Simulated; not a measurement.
# TaV: one candidate structure, part 2 of 3

Aim: relax TaV from this start, CoSn type (P6/mmm, No. 191), and see where it ends.

DFT PBE, scalar-relativistic, plane waves, PAW.

**3. A loose first relaxation**

Input file input.yaml:

```yaml
crystal:
  lattice:
    - [5.1321219705, 0.0, 0.0]
    - [-2.5660609852, 4.4445480018, 0.0]
    - [0.0, 0.0, 4.1406893171]
  atoms:
    - { symbol: Ta, position: [0.5, 0.0, 0.0] }
    - { symbol: Ta, position: [0.5, 0.5, 0.0] }
    - { symbol: Ta, position: [0.0, 0.5, 0.0] }
    - { symbol: V, position: [0.0, 0.0, 0.0] }
    - { symbol: V, position: [0.3333333333, 0.6666666667, 0.5] }
    - { symbol: V, position: [0.6666666667, 0.3333333333, 0.5] }
basis:
  ecutwfc: 420
kpoints:
  mp_grid: { grid: [6, 6, 4] }
hamiltonian:
  xc: pbe
scf:
  occupations: { method: gaussian, width: 0.1 }
  lower_state_search: "off"
output:
  forces: true
  stress: true
  eigenvalues: true
relax:
  adjacent_minimum: "off"
  f_tol: 0.04
  max_steps: 70
  cell: { stress_tol: 0.4 }
```

Command:

```
dft run input.yaml --threads 1 --pin off --max-ram 2560MiB --backend cpu --events-out ev --progress --plain --runs-dir out
```

Output:

```text
Warning: RAYON_NUM_THREADS=1 ignored (pool sized by the plan → 1); use --threads N
Engine: dft, aarch64-unknown-linux-gnu
Pseudopotentials: kind: paw
Pseudopotential: Ta, paw, valence charge 13, recommended cutoff 420 eV (normal), Ta.paw
Pseudopotential: V, paw, valence charge 13, recommended cutoff 420 eV (normal), V.paw
Functional definition: PBE
  parameter kappa = 0.804
  parameter beta = 0.06672455060314922
  exchange = pbe_x(kappa = kappa, mu = beta*pi^2/3)
  correlation = pbe_c(beta = beta)
Crystal: 6 atoms, lattice volume = 94.449 Å³
Basis set: ecut = 420 eV, 1843 PW (Γ), exchange–correlation on 72×72×60 points (8 copies of the dense FFT grid, shifted against one another)
Bands: 47, of which v1, the nominal top of the filled ones, is band 39 counted from 1 (38 counted from 0)
Symmetry: 24 space group operations
Space group: P6/mmm (ITA 191), of the structure as read, at distance tolerance 4.6e-5 Å
k-points: 21 of 144
Non-local potential: Ta, projectors of the file, l = 0: 3, l = 1: 2, l = 2: 2, l = 3: 1
Non-local potential: V, projectors of the file, l = 0: 3, l = 1: 2, l = 2: 3, l = 3: 1
PAW form: soft (Blöchl's): semilocal exchange-correlation on the pseudo side does not see the compensation charge
PAW one-centre angular grid: Ta, 590 points (default); XC on 64 Gauss nodes
PAW one-centre angular grid: V, 590 points (default); XC on 64 Gauss nodes
Initial density: superposition of atomic densities (neutral atoms: chi_scale 0, normalization atom), corrected by the library's trained network
Initial wavefunctions: pseudopotential atomic-orbital guess
Functional: x = pbe(κ = 0.804, μ = 0.2195149727645171), c = pbe(β = 0.06672455060314922)
SCF iter   1: F=—  HF=-38525.704092 eV  |F-HF|=—  |Δ(HF+E_count)|=         —  Δρ=1.91e-2  dr2=6.87e-1  ethr=1.77e-3  ⟨swp⟩=7.0  Hψ=4000  notcnv=0
preconditioner: auto → Kerker (q_TF=auto, 2.643 Å⁻¹)  [metal: Δε(μ)=0.013 eV  Ē_g=3.504 eV  σ=0.100 eV  W_gap=0.08  n_scr=26 (ndim 8)  ℏωp=20.9 eV  f_vac=0.004  D(μ)=7.90/eV (n_scr^D=82)]
SCF iter   2: F=—  HF=-38525.680816 eV  |F-HF|=—  |Δ(HF+E_count)|=   2.33e-2  Δρ=9.87e-3  dr2=1.79e-1  ethr=8.80e-4  ⟨swp⟩=1.2  Hψ=1161  notcnv=0
SCF iter   3: F=—  HF=-38525.673213 eV  |F-HF|=—  |Δ(HF+E_count)|=   7.60e-3  Δρ=1.06e-3  dr2=8.59e-4  ethr=2.30e-4  ⟨swp⟩=1.1  Hψ=961  notcnv=0
SCF iter   4: F=—  HF=-38525.673332 eV  |F-HF|=—  |Δ(HF+E_count)|=   1.19e-4  Δρ=4.40e-4  dr2=1.94e-4  ethr=1.10e-6  ⟨swp⟩=2.0  Hψ=1269  notcnv=0
SCF iter   5: F=—  HF=-38525.673337 eV  |F-HF|=—  |Δ(HF+E_count)|=   5.37e-6  Δρ=1.39e-4  dr2=3.15e-5  ethr=2.49e-7  ⟨swp⟩=2.0  Hψ=1180  notcnv=0
SCF iter   6: F=—  HF=-38525.673350 eV  |F-HF|=—  |Δ(HF+E_count)|=   1.29e-5  Δρ=4.59e-5  dr2=3.96e-6  ethr=4.04e-8  ⟨swp⟩=1.8  Hψ=1056  notcnv=0
SCF iter   7: F=—  HF=-38525.673350 eV  |F-HF|=—  |Δ(HF+E_count)|=   2.95e-7  Δρ=1.69e-5  dr2=4.25e-7  ethr=5.07e-9  ⟨swp⟩=2.0  Hψ=1118  notcnv=0
SCF iter   8: F=—  HF=-38525.673350 eV  |F-HF|=—  |Δ(HF+E_count)|=   5.04e-8  Δρ=8.70e-6  dr2=1.21e-7  ethr=1.28e-10  ⟨swp⟩=10.3  Hψ=3635  notcnv=0
SCF iter   9: F=-38525.673350 eV  HF=-38525.673350 eV  |F-HF|=6.72e-9  |Δ(HF+E_count)|=   1.65e-9  Δρ=2.20e-6  dr2=9.84e-9  ethr=1.28e-10  ⟨swp⟩=4.1  Hψ=2945  notcnv=0
the search or the solves at the SCF's close seem to have found levels that the self-consistency loop had missed (the run counts 1). By its estimate they hold under 1e-12 electrons; where the run keeps them, the occupations were computed again with them
SCF 1 converged in 9 iterations: F = -38525.673350 eV  dr2 = 9.84e-9
relax step   1: F+E_penalty+E_count = -38525.67335028 eV  Δ(F+E_penalty+E_count) = +0.000e0 eV  max|allowed force component| = 3.392e-17 eV/Å  Δτ_max = 0.0000 Å  P = +42.138 GPa  Ω = 94.449 Å³  (9 SCF iters, dr2 threshold 1.00e-7 eV, accepted)
Crystal: 6 atoms, lattice volume = 106.386 Å³
Basis set: ecut = 420 eV, 2061 PW (Γ), exchange–correlation on 72×72×60 points (8 copies of the dense FFT grid, shifted against one another)
Initial density: handed on by an earlier stage of this run
Initial wavefunctions: those handed on with the density
SCF iter   1: F=—  HF=-38528.057849 eV  |F-HF|=—  |Δ(HF+E_count)|=         —  Δρ=3.34e-2  dr2=2.55e0  ethr=3.10e-3  ⟨swp⟩=8.6  Hψ=3981  notcnv=0
preconditioner: auto → LDOS  [metal: Δε(μ)=0.004 eV  Ē_g=3.024 eV  σ=0.100 eV  W_gap=0.02  n_scr=26 (ndim 8)  ℏωp=19.7 eV  f_vac=0.012  D(μ)=9.41/eV (n_scr^D=118)  β→1.0]
SCF iter   2: F=—  HF=-38527.960589 eV  |F-HF|=—  |Δ(HF+E_count)|=   9.73e-2  Δρ=2.54e-2  dr2=1.21e0  ethr=3.10e-3  ⟨swp⟩=2.8  Hψ=1570  notcnv=0  defer=21
preconditioner: auto → Kerker (q_TF=auto, 2.591 Å⁻¹)  [metal: Δε(μ)=0.010 eV  Ē_g=3.169 eV  σ=0.100 eV  W_gap=0.06  n_scr=26 (ndim 8)  ℏωp=19.7 eV  f_vac=0.006  D(μ)=10.34/eV (n_scr^D=136)  β→0.5]
SCF iter   3: F=—  HF=-38527.884033 eV  |F-HF|=—  |Δ(HF+E_count)|=   7.66e-2  Δρ=1.61e-2  dr2=4.98e-1  ethr=1.55e-3  ⟨swp⟩=2.1  Hψ=1359  notcnv=0  defer=25
SCF iter   4: F=—  HF=-38527.866669 eV  |F-HF|=—  |Δ(HF+E_count)|=   1.74e-2  Δρ=3.28e-3  dr2=1.55e-2  ethr=6.38e-4  ⟨swp⟩=2.0  Hψ=1144  notcnv=0  defer=24
SCF iter   5: F=—  HF=-38527.865899 eV  |F-HF|=—  |Δ(HF+E_count)|=   7.71e-4  Δρ=1.68e-3  dr2=5.05e-3  ethr=1.99e-5  ⟨swp⟩=2.0  Hψ=1733  notcnv=0  defer=24
SCF iter   6: F=—  HF=-38527.865421 eV  |F-HF|=—  |Δ(HF+E_count)|=   4.77e-4  Δρ=7.07e-4  dr2=8.08e-4  ethr=6.47e-6  ⟨swp⟩=1.3  Hψ=985  notcnv=0  defer=24
SCF iter   7: F=—  HF=-38527.865350 eV  |F-HF|=—  |Δ(HF+E_count)|=   7.19e-5  Δρ=1.87e-4  dr2=5.75e-5  ethr=1.04e-6  ⟨swp⟩=1.8  Hψ=1088  notcnv=0  defer=24
SCF iter   8: F=—  HF=-38527.865399 eV  |F-HF|=—  |Δ(HF+E_count)|=   4.91e-5  Δρ=9.46e-5  dr2=1.11e-5  ethr=7.37e-8  ⟨swp⟩=2.0  Hψ=1247  notcnv=0  defer=24
SCF iter   9: F=—  HF=-38527.865400 eV  |F-HF|=—  |Δ(HF+E_count)|=   9.35e-7  Δρ=3.90e-5  dr2=2.17e-6  ethr=1.42e-8  ⟨swp⟩=1.9  Hψ=1110  notcnv=0  defer=24
SCF iter  10: F=-38527.865399 eV  HF=-38527.865399 eV  |F-HF|=1.38e-7  |Δ(HF+E_count)|=   2.65e-7  Δρ=1.15e-5  dr2=1.93e-7  ethr=7.69e-10  ⟨swp⟩=10.8  Hψ=3872  notcnv=0
SCF 2 converged in 10 iterations: F = -38527.865399 eV  dr2 = 1.93e-7
relax step   2: F+E_penalty+E_count = -38527.86539914 eV  Δ(F+E_penalty+E_count) = -2.192e0 eV  max|allowed force component| = 9.098e-17 eV/Å  Δτ_max = 0.0000 Å  P = +14.683 GPa  Ω = 106.386 Å³  energy of the carried Pulay correction = -5.788e-3 eV  (10 SCF iters, dr2 threshold 6.00e-7 eV, accepted)
Crystal: 6 atoms, lattice volume = 113.948 Å³
Basis set: ecut = 420 eV, 2235 PW (Γ), exchange–correlation on 72×72×60 points (8 copies of the dense FFT grid, shifted against one another)
iter 1 solved again at ethr=1.58e-3 eV; its pass at ethr=3.10e-3 eV (dr2=1.23e0 eV) is discarded
SCF iter   1: F=—  HF=-38528.409834 eV  |F-HF|=—  |Δ(HF+E_count)|=         —  Δρ=2.29e-2  dr2=1.23e0  ethr=1.58e-3  ⟨swp⟩=1.0  Hψ=5003  notcnv=0
preconditioner: auto → LDOS  [metal: Δε(μ)=0.012 eV  Ē_g=2.845 eV  σ=0.100 eV  W_gap=0.07  n_scr=26 (ndim 8)  ℏωp=19.1 eV  f_vac=0.011  D(μ)=11.40/eV (n_scr^D=148)  β→1.0]
SCF iter   2: F=—  HF=-38528.351577 eV  |F-HF|=—  |Δ(HF+E_count)|=   5.83e-2  Δρ=1.08e-2  dr2=2.08e-1  ethr=1.58e-3  ⟨swp⟩=2.4  Hψ=1368  notcnv=0
preconditioner: auto → Kerker (q_TF=auto, 2.561 Å⁻¹)  [metal: Δε(μ)=0.004 eV  Ē_g=2.923 eV  σ=0.100 eV  W_gap=0.02  n_scr=26 (ndim 8)  ℏωp=19.1 eV  f_vac=0.008  D(μ)=11.45/eV (n_scr^D=148)  β→0.5]
SCF iter   3: F=—  HF=-38528.349545 eV  |F-HF|=—  |Δ(HF+E_count)|=   2.03e-3  Δρ=1.38e-2  dr2=4.06e-1  ethr=2.67e-4  ⟨swp⟩=2.1  Hψ=1379  notcnv=0  defer=3
SCF iter   4: F=—  HF=-38528.337898 eV  |F-HF|=—  |Δ(HF+E_count)|=   1.16e-2  Δρ=2.00e-3  dr2=4.58e-3  ethr=2.67e-4  ⟨swp⟩=1.7  Hψ=1083  notcnv=0  defer=3
SCF iter   5: F=—  HF=-38528.337691 eV  |F-HF|=—  |Δ(HF+E_count)|=   2.07e-4  Δρ=6.19e-4  dr2=8.41e-4  ethr=5.87e-6  ⟨swp⟩=2.0  Hψ=1470  notcnv=0  defer=3
SCF iter   6: F=—  HF=-38528.337648 eV  |F-HF|=—  |Δ(HF+E_count)|=   4.34e-5  Δρ=1.90e-4  dr2=6.10e-5  ethr=1.08e-6  ⟨swp⟩=1.5  Hψ=999  notcnv=0  defer=3
SCF iter   7: F=—  HF=-38528.337639 eV  |F-HF|=—  |Δ(HF+E_count)|=   8.51e-6  Δρ=9.72e-5  dr2=2.08e-5  ethr=7.81e-8  ⟨swp⟩=2.0  Hψ=1087  notcnv=0  defer=1
SCF iter   8: F=—  HF=-38528.337640 eV  |F-HF|=—  |Δ(HF+E_count)|=   4.06e-7  Δρ=3.60e-5  dr2=1.96e-6  ethr=2.67e-8  ⟨swp⟩=2.0  Hψ=1153  notcnv=0  defer=1
SCF iter   9: F=-38528.337640 eV  HF=-38528.337640 eV  |F-HF|=1.56e-7  |Δ(HF+E_count)|=   2.49e-7  Δρ=1.24e-5  dr2=2.15e-7  ethr=7.69e-10  ⟨swp⟩=8.7  Hψ=3791  notcnv=0
SCF 3 converged in 9 iterations: F = -38528.337640 eV  dr2 = 2.15e-7
relax step   3: F+E_penalty+E_count = -38528.33763965 eV  Δ(F+E_penalty+E_count) = -4.722e-1 eV  max|allowed force component| = 2.005e-16 eV/Å  Δτ_max = 0.0000 Å  P = +3.034 GPa  Ω = 113.948 Å³  energy of the carried Pulay correction = -9.130e-3 eV  (9 SCF iters, dr2 threshold 6.00e-7 eV, accepted)
[... 13 lines left out ...]
relax step   4: F+E_penalty+E_count = -38528.38589235 eV  Δ(F+E_penalty+E_count) = -4.825e-2 eV  max|allowed force component| = 9.252e-17 eV/Å  Δτ_max = 0.0000 Å  P = -0.995 GPa  Ω = 116.939 Å³  energy of the carried Pulay correction = -1.042e-2 eV  (8 SCF iters, dr2 threshold 6.00e-7 eV, accepted)
[... 11 lines left out ...]
relax step   5: F+E_penalty+E_count = -38528.38961158 eV  Δ(F+E_penalty+E_count) = -3.719e-3 eV  max|allowed force component| = 2.035e-16 eV/Å  Δτ_max = 0.0000 Å  P = +0.140 GPa  Ω = 115.888 Å³  energy of the carried Pulay correction = -9.995e-3 eV  (6 SCF iters, dr2 threshold 6.00e-7 eV, accepted)
[... 12 lines left out ...]
relax step   6: F+E_penalty+E_count = -38528.41951497 eV  Δ(F+E_penalty+E_count) = -2.990e-2 eV  max|allowed force component| = 2.220e-16 eV/Å  Δτ_max = 0.0000 Å  P = +0.559 GPa  Ω = 115.888 Å³  stress off target by 6.48e-1 GPa  SCF on the basis re-selected at this cell (its energy is not comparable with the rows above)  (7 SCF iters)
[... 12 lines left out ...]
relax step   7: F+E_penalty+E_count = -38528.42030011 eV  Δ(F+E_penalty+E_count) = -7.851e-4 eV  max|allowed force component| = 3.331e-16 eV/Å  Δτ_max = 0.0000 Å  P = +0.022 GPa  Ω = 116.344 Å³  energy of the carried Pulay correction = -1.481e-4 eV  (6 SCF iters, dr2 threshold 6.00e-7 eV, accepted)
iter 1 solved again at ethr=1.29e-6 eV; its pass at ethr=3.10e-3 eV (dr2=1.00e-3 eV) is discarded
SCF iter   1: F=—  HF=-38528.420384 eV  |F-HF|=—  |Δ(HF+E_count)|=         —  Δρ=8.88e-5  dr2=2.62e-7  ethr=1.29e-6  ⟨swp⟩=3.1  Hψ=6231  notcnv=0
eigensolver tolerance schedule: the retry pair's looser diagonalisation over-reported the residual by 3825.38 of it (diagonalisation noise at an unbounded share of the residual, at the tolerance the schedule requests for it); recorded, not acted on — ethr = c·dr2/N_el stays at c = 1.0e-1
preconditioner: auto → Kerker (q_TF=auto, 2.552 Å⁻¹)  [metal: Δε(μ)=0.019 eV  Ē_g=2.848 eV  σ=0.100 eV  W_gap=0.11  n_scr=26 (ndim 8)  ℏωp=18.9 eV  f_vac=0.005  D(μ)=11.37/eV (n_scr^D=148)]
SCF iter   2: F=—  HF=-38528.420433 eV  |F-HF|=—  |Δ(HF+E_count)|=   4.91e-5  Δρ=4.52e-5  dr2=8.82e-8  ethr=3.36e-10  ⟨swp⟩=3.2  Hψ=1937  notcnv=0
SCF iter   3: F=—  HF=-38528.420447 eV  |F-HF|=—  |Δ(HF+E_count)|=   1.31e-5  Δρ=3.32e-6  dr2=1.07e-8  ethr=1.13e-10  ⟨swp⟩=1.3  Hψ=1011  notcnv=0
SCF iter   4: F=—  HF=-38528.420447 eV  |F-HF|=—  |Δ(HF+E_count)|=   4.07e-8  Δρ=1.44e-6  dr2=4.60e-9  ethr=1.38e-11  ⟨swp⟩=1.5  Hψ=1012  notcnv=0
iter 5 did not close the SCF: its close was put off for the readings that it lacked (scf_convergence_deferred on its scf_iter line)
SCF iter   5: F=-38528.420447 eV  HF=-38528.420447 eV  |F-HF|=5.75e-10  |Δ(HF+E_count)|=  6.11e-10  Δρ=7.24e-7  dr2=1.08e-9  ethr=5.90e-12  ⟨swp⟩=2.0  Hψ=1203  notcnv=0
SCF iter   6: F=-38528.420447 eV  HF=-38528.420447 eV  |F-HF|=4.37e-11  |Δ(HF+E_count)|=  9.90e-10  Δρ=1.95e-7  dr2=4.17e-11  ethr=1.39e-12  ⟨swp⟩=3.3  Hψ=3215  notcnv=0
SCF 8 converged in 6 iterations: F = -38528.420447 eV  dr2 = 4.17e-11
relax step   8: F+E_penalty+E_count = -38528.42044661 eV  Δ(F+E_penalty+E_count) = -1.465e-4 eV  max|allowed force component| = 2.591e-16 eV/Å  Δτ_max = 0.0000 Å  P = +0.021 GPa  Ω = 116.344 Å³  stress off target by 2.07e-2 GPa  SCF on the basis re-selected at this cell (its energy is not comparable with the rows above)  (6 SCF iters)
basis re-selected at this cell: Δ(F+E_penalty+E_count) = -1.465e-4 eV, ΔP = -0.001 GPa vs the last step (what re-selecting the basis moved, of the pressure what is left beyond the Pulay correction that the steps carried, after the strain that the cell walked since its last selection, with what the two solves' SCF thresholds leave and, on support functions, any second-order correction that the steps lacked; it is no measure of the basis error at this ecutwfc). This SCF's stress stands 2.07e-2 GPa from its target on what of the cell is left free (relax.cell.stress_tol is 4.00e-1 GPa) and its largest allowed force component is 2.59e-16 eV/Å (relax.f_tol is 4.00e-2 eV/Å): within both
SCF converged after 6 iterations
Free energy (F): -38528.420447 eV
Harris-Foulkes:  -38528.420447 eV  (|F-HF|=4.37e-11)
Internal energy: -38528.363582 eV  (E = F + TS)
E sigma→0 (E₀):  -38528.392014 eV
Entropy (-TS):   -0.056865 eV (-9.477 meV/atom)
Fermi energy:    13.906629 eV
--- Per-component energies (eV) ---
  E_band       = -1046.292222
  E_kinetic    = 2100.038278
  E_local      = -6032.217599  (includes V_loc(G=0)·N_el)
  E_nonlocal   = -84.120008
  E_hartree    = 2502.723287
  E_xc         = -1040.909624
  E_vxc        = -1100.443777  (∫ρ·V_xc dr)
  E_paw        = -28530.311247  (= ΣΔE_a)
  E_vpaw       = -934.997247  (= ΣTr[D̂ρ^β])
  E_aug_tail   = 0.001228  (compensation charges beyond the density's cutoff)
  E_ewald      = -7443.567896
  E_smearing   = -0.056865  (= −TS)
  E_closure    = -0.000000  (closes the sum)
  Σ components = -38528.420447   (vs F -38528.420447, Δ=0.00e0)
--- Forces (eV/Å), atoms counted from 1 ---
  atom   1  Ta     0.00000000    -0.00000000     0.00000000
  atom   2  Ta    -0.00000000     0.00000000     0.00000000
  atom   3  Ta     0.00000000     0.00000000     0.00000000
  atom   4  V      0.00000000    -0.00000000     0.00000000
  atom   5  V     -0.00000000    -0.00000000     0.00000000
  atom   6  V      0.00000000     0.00000000    -0.00000000
  max |Σ_I F_I| component: 1.85e-17 eV/Å
--- Stress (GPa, compression-positive) ---
        0.020695       0.000000      -0.000000
       -0.000000       0.020695       0.000000
       -0.000000       0.000000       0.020517
  P = ⅓ Tr σ = 0.0206 GPa (0.206 kbar)
--- Band table (eV; the first three rows and the last of 21) ---
  k-point 0: bands = ["-53.2548", "-53.1623", "-53.1623", "-50.5056", "-49.8687", "-49.8653", "-24.6568", "-24.1947", "-24.1947", "-23.8083", "-23.8083", "-23.7729", "-23.7729", "-23.7433", "-23.6608", "-20.5015", "-20.0375", "-20.0375", "-19.7910", "-19.7544", "-19.7544", "-19.4810", "-19.2944", "-19.2944", "6.9759", "9.6518", "10.7170", "10.7170", "11.2552", "11.7029", "11.7029", "12.1361", "12.1361", "12.1466", "13.3976", "13.5058", "13.5058", "14.1414", "14.1414", "14.1494", "14.1780", "14.1780", "14.5246", "14.5246", "16.3244", "16.6214", "16.6214"]
  k-point 1: bands = ["-53.2534", "-53.1622", "-53.1622", "-50.5055", "-49.8709", "-49.8652", "-24.6579", "-24.1944", "-24.1944", "-23.8238", "-23.8238", "-23.7682", "-23.7682", "-23.7053", "-23.7020", "-20.4420", "-20.0424", "-20.0424", "-19.8528", "-19.7351", "-19.7351", "-19.4806", "-19.2987", "-19.2987", "7.5408", "10.0528", "10.5911", "10.5911", "10.8775", "11.2800", "11.6091", "11.6091", "12.5197", "12.5197", "13.4402", "13.4402", "13.8707", "13.8707", "14.5352", "14.7425", "14.7425", "15.0384", "15.1118", "15.1118", "15.3427", "15.6017", "16.5224"]
  k-point 2: bands = ["-53.2520", "-53.1621", "-53.1621", "-50.5055", "-49.8731", "-49.8651", "-24.6590", "-24.1941", "-24.1941", "-23.8391", "-23.8391", "-23.7635", "-23.7635", "-23.7418", "-23.6662", "-20.3838", "-20.0474", "-20.0474", "-19.9156", "-19.7160", "-19.7160", "-19.4803", "-19.3028", "-19.3028", "8.2934", "10.2206", "10.4683", "10.4683", "10.6282", "11.1415", "11.4234", "11.4234", "12.9494", "12.9494", "14.0674", "14.0674", "14.1421", "14.1421", "14.2339", "14.3084", "14.8416", "14.8416", "14.8514", "14.8514", "15.3372", "15.6273", "15.6273"]
  k-point 20: bands = ["-53.2070", "-53.2070", "-53.1622", "-50.5060", "-49.8691", "-49.8691", "-24.6589", "-24.1819", "-24.1819", "-23.8437", "-23.8018", "-23.8018", "-23.7588", "-23.6995", "-23.6995", "-20.0109", "-20.0109", "-19.9337", "-19.8164", "-19.8164", "-19.7161", "-19.6328", "-19.6328", "-19.4582", "10.6809", "10.6809", "11.3033", "11.3033", "11.3426", "11.4000", "12.4647", "12.6147", "12.6147", "12.9697", "12.9697", "13.0272", "13.2203", "13.2203", "13.4138", "13.4138", "14.0634", "14.1402", "14.1402", "14.9258", "15.2189", "15.2189", "15.2420"]
--- Relaxed structure (6 steps of the walk, 6 accepted, 2 SCFs on fresh bases) ---
  F+E_penalty+E_count = -38528.42044661 eV   max|allowed force component| = 2.591e-16 eV/Å   (the final SCF, on the basis selected at the relaxed cell)
  cell:  # Å, volume = 116.3443 Å³
    - [5.657173570941637, -3.182075938541108e-11, 2.8938573521427283e-34]
    - [-2.828586785443261, 4.899256026069297, -3.953082657927144e-34]
    - [2.3348167272723297e-34, 2.3348167272723297e-34, 4.197740404642457]
  atoms:
    - { symbol: Ta, position: [0.49999999999999994, -4.0389678347315804e-28, 0.0] }
    - { symbol: Ta, position: [0.5, 0.5, 0.0] }
    - { symbol: Ta, position: [-2.7755575615628914e-17, 0.49999999999999994, 0.0] }
    - { symbol: V, position: [-7.081821358586381e-34, -1.1073839155746709e-34, -8.236092143148846e-84] }
    - { symbol: V, position: [0.33333333333333326, 0.6666666666666666, 0.49999999999999994] }
    - { symbol: V, position: [0.6666666666666667, 0.33333333333333326, 0.49999999999999994] }
```

Run time: 53 s. Hardware: 1 thread of Arm Neoverse V2, shared host; peak memory 0.43 GiB.

The steps of the relaxation:

| step | E - E(step 1) (eV/cell) | largest force component (eV/Å) | pressure (GPa) | volume (Å³) |
| --- | --- | --- | --- | --- |
| 1 | 0.0000 | 0.0000 | 42.14 | 94.45 |
| 2 | -2.1920 | 0.0000 | 14.68 | 106.39 |
| 3 | -2.6643 | 0.0000 | 3.03 | 113.95 |
| 4 | -2.7125 | 0.0000 | -0.99 | 116.94 |
| 5 | -2.7163 | 0.0000 | 0.14 | 115.89 |
| 6 | -2.7462 | 0.0000 | 0.56 | 115.89 |
| 7 | -2.7470 | 0.0000 | 0.02 | 116.34 |
| 8 | -2.7471 | 0.0000 | 0.02 | 116.34 |

Step 1 is the start. Steps 6, 8 each repeat the geometry before them on a plane-wave basis chosen anew, so the energy can jump there without any move.

|  | before | after | change |
| --- | --- | --- | --- |
| a (Å) | 5.132 | 5.657 | +10.2 % |
| b (Å) | 5.132 | 5.657 | +10.2 % |
| c (Å) | 4.141 | 4.198 | +1.4 % |
| volume (Å³/atom) | 15.74 | 19.39 | +23.2 % |
| shortest distance (Å) | 2.546 | 2.659 | +4.5 % |
| space group (0.01 Å) | P6/mmm | P6/mmm | same |

Forces and stress were held to the start's 24 operations: a distortion of lower symmetry was not tested.

(Continued in part 3 of 3.)
